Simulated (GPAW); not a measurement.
Runs of GPAW 26.7.0 on GaB. Symmetry: P4/mmm, No. 123, tetragonal system. The conventional cell has a = 2.718 Å, b = 2.718 Å, c = 3.236 Å, α = 90.00°, β = 90.00°, γ = 90.00°. Ga (site symmetry 4/mmm) is surrounded by 8 B at 2.51 Å and 4 Ga at 2.72 Å. B (site symmetry 4/mmm) has 8 Ga at 2.51 Å and 4 B at 2.72 Å as nearest neighbours. The cell was built by a generator and needn't be a form met in nature.

```tsv
task	level	potentials or basis	cell	band path	band points	eigensolver	optimizer	fmax	gap on the mesh (eV)	pressure (GPa)	relaxed volume (Å³/atom)
band structure	PBE	GPAW PAW data sets (gpaw-data 1.2.1), pw	as given	GXMGZRAZ,XR,MA	100	-	-	-	-	1.0	-
relaxation of cell and atoms	BLYP	PAW data sets generated in the run's folder for this functional, pw	relaxed	-	-	davidson	BFGS	0.02 eV/Å	none	0.0	13.16
relaxation of cell and atoms	BLYP+D4	PAW data sets generated in the run's folder for this functional, pw	relaxed	-	-	davidson	BFGS	0.02 eV/Å	none	0.2	11.74
relaxation of cell and atoms	BLYP+D3(BJ)	PAW data sets generated in the run's folder for this functional, pw	relaxed	-	-	davidson	BFGS	0.02 eV/Å	none	-0.2	12.13
band structure	PBEsol	PAW data sets generated in the run's folder for this functional, pw	as given	GXMGZRAZ,XR,MA	100	-	-	-	-	(b)	-
band structure	revPBE	the program's PAW data sets (release 1.2.1) made for this functional, pw	as given	GXMGZRAZ,XR,MA	100	-	-	-	-	(a)	-
band structure	LDA	the program's PAW data sets (release 1.2.1) made for this functional, pw	as given	GXMGZRAZ,XR,MA	100	-	-	-	-	-5.9	-
band structure	RPBE	the program's PAW data sets (release 1.2.1) made for this functional, pw	as given	GXMGZRAZ,XR,MA	100	-	-	-	-	3.4	-
```

Alike in all rows: no spin polarisation; k mesh 10 × 10 × 8; cutoff (eV) 800; smearing fermi-dirac 0.05 eV.

**Question.** Fill in the values left out.

**Answer.** (a) 2.8; (b) -3.0.

Caveats: the real-space grid changes only in steps as the cell moves (some runs); pairwise dispersion overbinds metals, which lowers pressure and volume (some runs).

A k mesh can miss the band edges, and the runs leave out spin-orbit coupling on Ga.

A gap of «none» marks a metal or a gap under the smearing width.

Timing: 8 timed runs behind this (inputs of 2 atoms) took 18 s to 2.7 min of wall time each (median 18 s), on one thread of Intel Xeon 6975P-C (Granite Rapids). Of these: revPBE band structure, 18 s; LDA band structure, 18 s; PBE band structure, 18 s; PBEsol band structure, 18 s; BLYP+D4 cell relaxation, 66 s; BLYP cell relaxation, 2.7 min. The times give a sense of scale, and aren't a controlled comparison. The hosts were shared with other jobs.
